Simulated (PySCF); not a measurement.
**C₃H₆BClO: electronic excitations**

Wanted: the electronic excitations of C₃H₆BClO (`ClB1CCCO1`), by calculation.

Computed with PySCF 2.14.0, with density-fitted response routines of our own, on a single molecule in the gas phase. Atoms are numbered from 0 throughout.

## 1. The molecule as given

12 atoms, charge 0, multiplicity 1; geometry from: GFN2-xTB.

Bonds of the start (Å): Cl0–B1 1.71, B1–C2 1.60, C2–C3 1.54, C3–C4 1.54, C4–O5 1.42, O5–B1 1.34, C2–H6 1.09, C2–H7 1.09, C3–H8 1.09, C3–H9 1.09, C4–H10 1.09, C4–H11 1.10.

## 2. TDDFT and polarisability: CAM-B3LYP/def2-SVPD

What the job is given:

```
{"job": {"kind": "uv", "xc": "CAM-B3LYP", "basis": "def2-SVPD", "nstates": 8, "ntriplets": 3}, "charge": 0, "multiplicity": 1}
Cl     0.451658     3.089808     0.163753
B      0.106544     1.413980     0.112529
C      1.124852     0.184315    -0.014249
C      0.141123    -0.959652    -0.320261
C     -1.221510    -0.445502     0.178397
O     -1.157532     0.974721     0.205374
H      1.639029     0.009024     0.932616
H      1.893553     0.275142    -0.778098
H      0.096540    -1.126960    -1.396576
H      0.411238    -1.896031     0.162959
H     -2.051116    -0.734573    -0.470278
H     -1.433182    -0.784957     1.197808
```

Method: TDDFT CAM-B3LYP/def2-SVPD, vertical, gas phase, core orbitals frozen in the response.

Command:

```bash
$ OMP_NUM_THREADS=1 python probes_run.py task.json out
```

This one command runs all jobs of the session in turn.

The log of the run:

```text
coarse grid: 10776 points
cycle   1  E = -677.7471394110  dE =  9.735e-01  |g| = 6.064e-01  |ddm| = 5.080e+00
cycle   2  E = -677.7115817088  dE =  3.556e-02  |g| = 7.925e-01  |ddm| = 1.476e+00
cycle   3  E = -677.8237920813  dE = -1.122e-01  |g| = 7.390e-02  |ddm| = 7.437e-01
cycle   4  E = -677.8248685375  dE = -1.076e-03  |g| = 2.912e-02  |ddm| = 1.353e-01
cycle   5  E = -677.8250794520  dE = -2.109e-04  |g| = 4.285e-03  |ddm| = 4.638e-02
cycle   6  E = -677.8250844031  dE = -4.951e-06  |g| = 1.058e-03  |ddm| = 9.876e-03
final grid: 100024 points
cycle   7  E = -677.9193010873  dE = -3.359e-05  |g| = 4.027e-03  |ddm| = 7.398e-02
cycle   8  E = -677.9193014079  dE = -3.206e-07  |g| = 3.975e-03  |ddm| = 1.233e-02
cycle   9  E = -677.9193050739  dE = -3.666e-06  |g| = 4.241e-04  |ddm| = 5.070e-03
cycle  10  E = -677.9193050990  dE = -2.513e-08  |g| = 2.389e-04  |ddm| = 6.499e-04
cycle  11  E = -677.9193051096  dE = -1.057e-08  |g| = 3.135e-05  |ddm| = 2.994e-04
cycle  12  E = -677.9193051098  dE = -2.460e-10  |g| = 6.935e-06  |ddm| = 6.530e-05
converged SCF energy = -677.9193051098

Static polarisability (au): isotropic 62.704, principal 51.343 60.270 76.500

Singlet excitations
state   eV       nm        f      main configurations
  1   7.1322    173.8   0.00124   H->L+1 0.92
  2   7.9168    156.6   0.03705   H->L 0.91
  3   8.0316    154.4   0.02044   H-1->L 0.89
  4   8.0628    153.8   0.15300   H-1->L+1 0.87
  5   8.2348    150.6   0.00933   H-3->L+1 0.67, H-4->L+1 0.15, H-2->L+1 0.09
  6   8.7160    142.2   0.01914   H-2->L 0.46, H-1->L+2 0.32, H-2->L+1 0.09
  7   8.7717    141.3   0.01242   H->L+2 0.44, H-3->L 0.28
  8   8.8285    140.4   0.06491   H-2->L+1 0.65, H-4->L+1 0.16

Triplet excitations (Tamm-Dancoff, eV): 6.7185 6.9138 7.7681
```

Wall time 73 s (1 thread of Intel Xeon at 2.50GHz, shared host); peak memory 0.75 GiB.

The orbitals next to the gap, with their largest atomic shares:

```csv
orbital,eV,atoms
HOMO−3,-11.10,"O5 38 %, Cl0 16 %, C3 14 %"
HOMO−2,-10.98,"Cl0 46 %, C2 11 %, C3 10 %"
HOMO−1,-10.15,"O5 34 %, Cl0 23 %, C4 13 %"
HOMO,-9.95,"Cl0 51 %, C2 18 %, B1 13 %"
LUMO,0.78,"B1 48 %, Cl0 9 %, C3 6 %"
LUMO+1,1.31,"B1 37 %, Cl0 20 %, O5 19 %"
LUMO+2,1.63,"Cl0 22 %, C4 13 %, C3 12 %"
```

With each of the 8 states as a Gaussian band of 0.4 eV half-width at 1/e, the curve within the window shown has maxima at 154 nm (ε 8,800) L/(mol cm). Beyond the last state computed it falls off for lack of states. The curve at chosen wavelengths:

| nm | ε (L/mol/cm) |
| --- | --- |
| 136 | 2000 |
| 138 | 3088 |
| 140 | 3905 |
| 142 | 4258 |
| 144 | 4372 |
| 147 | 5119 |
| 149 | 6309 |
| 151 | 7687 |
| 153 | 8636 |
| 155 | 8690 |
| 157 | 7787 |
| 159 | 6236 |
| 161 | 4495 |
| 164 | 2301 |
| 166 | 1329 |
| 168 | 720 |
| 170 | 378 |
| 172 | 201 |
| 174 | 116 |
| 176 | 75 |
| 178 | 53 |
| 181 | 33 |
| 183 | 24 |
| 185 | 17 |
| 187 | 11 |
| 189 | 7 |

Ground-state properties from the same run:

```csv
property,computed
dipole moment (D),2.75
polarisability (Å³),9.29
HOMO–LUMO gap (eV),10.73
−ε(HOMO) (eV),9.95
```

## 3. Outcome

| quantity | value |
| --- | --- |
| lowest singlet (CAM-B3LYP/def2-SVPD) | 7.13 eV (174 nm), f = 0.001 |
| brightest single state of those computed | state 4, 8.06 eV, f = 0.153 |
| lowest triplet | 6.72 eV |

In words: The first singlet state (HOMO→LUMO+1 0.92) lies at 7.13 eV and is weak; of the 8 states computed, the strongest absorption comes from state 4 at 8.06 eV. The lowest triplet lies 0.41 eV below the lowest singlet (triplets in Tamm-Dancoff, singlets in full TDDFT).
